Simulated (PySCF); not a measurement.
# KLi (Lithium Potassium): B3LYP/def2-TZVP

What is the vertical singlet–triplet gap of KLi (Lithium Potassium) at B3LYP/def2-TZVP? 

The results are computed with PySCF 2.14.0.

4 further runs of the same task are left out: 4 set aside as unsound or not needed.

**1. The molecule**

KLi: 2 atoms, total charge 0, spin state singlet. SMILES: `[Li][K]`. Geometry: the measured bond length.

Bond lengths: Li1–K2 3.270 Å.

**2. The energy at B3LYP/def2-TZVP**

Contents of run.py:

```python
from pyscf import gto, dft

mol = gto.Mole()
mol.atom = 'Li 0.000000 0.000000 0.000000; K 0.000000 0.000000 3.270000'
mol.max_memory = 1860
mol.verbose = 3
mol.spin = 0
mol.charge = 0
mol.basis = 'def2-tzvp'
mol.build()

mf = dft.RKS(mol)
mf.xc = 'b3lyp'
mf.conv_tol = 1e-10
mf.grids.level = 5
mf.kernel()
if not mf.converged:
    mf = mf.newton().run(mf.mo_coeff, mf.mo_occ)

energy = mf.e_tot
print('E(%s) = %.9f' % ('B3LYP', energy))
```

Command:

```
$ OMP_NUM_THREADS=1 python run.py
```

The program printed:

```text
converged SCF energy = -607.441793988834
E(B3LYP) = -607.441793989
```

It took 1.2 s on 1 thread of AMD EPYC 9R45 (Zen 5), shared host; peak memory 0.24 GiB.

**3. The triplet**

Contents of calc.py:

```python
from pyscf import gto, dft

mol = gto.M(
    atom='''
Li     0.000000     0.000000     0.000000
K      0.000000     0.000000     3.270000
''',
    max_memory=1860,
    basis='def2-tzvp',
    charge=0,
    verbose=3,
    spin=2,
)

ks = dft.UKS(mol)
ks.xc = 'b3lyp'
ks.conv_tol = 1e-10
ks.grids.level = 5
ks.kernel()
if not ks.converged:
    ks = ks.newton().run(ks.mo_coeff, ks.mo_occ)

e_tot = ks.e_tot
print('Final energy', e_tot)
```

Command:

```
$ OMP_NUM_THREADS=1 python calc.py
```

The program printed:

```text
WARN: HOMO -0.0683737745363988 >= LUMO -0.136369662788898

converged SCF energy = -607.408471004745  <S^2> = 2.0000306  2S+1 = 3.0000204
Final energy -607.4084710047446
```

It took 1.8 s on 1 thread of AMD EPYC 9R45 (Zen 5), shared host; peak memory 0.26 GiB.

**4. Results**

At B3LYP/def2-TZVP:

| quantity | value |
| --- | --- |
| singlet: total energy | -607.44179 Eh |
| singlet: dipole moment | 2.58 D |
| singlet: HOMO energy | -3.22 eV |
| singlet: LUMO energy | -1.39 eV |
| singlet: HOMO–LUMO gap | 1.83 eV |
| triplet: total energy | -607.40847 Eh |
| triplet: dipole moment | 0.54 D |
| triplet: HOMO energy (highest over α and β) | -2.55 eV |
| triplet: LUMO energy (lowest over α and β) | -2.30 eV |
| triplet: ⟨S²⟩ | 2.000 |
| vertical energy of the triplet above the singlet | 0.907 eV |

**Reading.** At this shape the triplet lies 0.91 eV (20.9 kcal/mol) above the singlet.
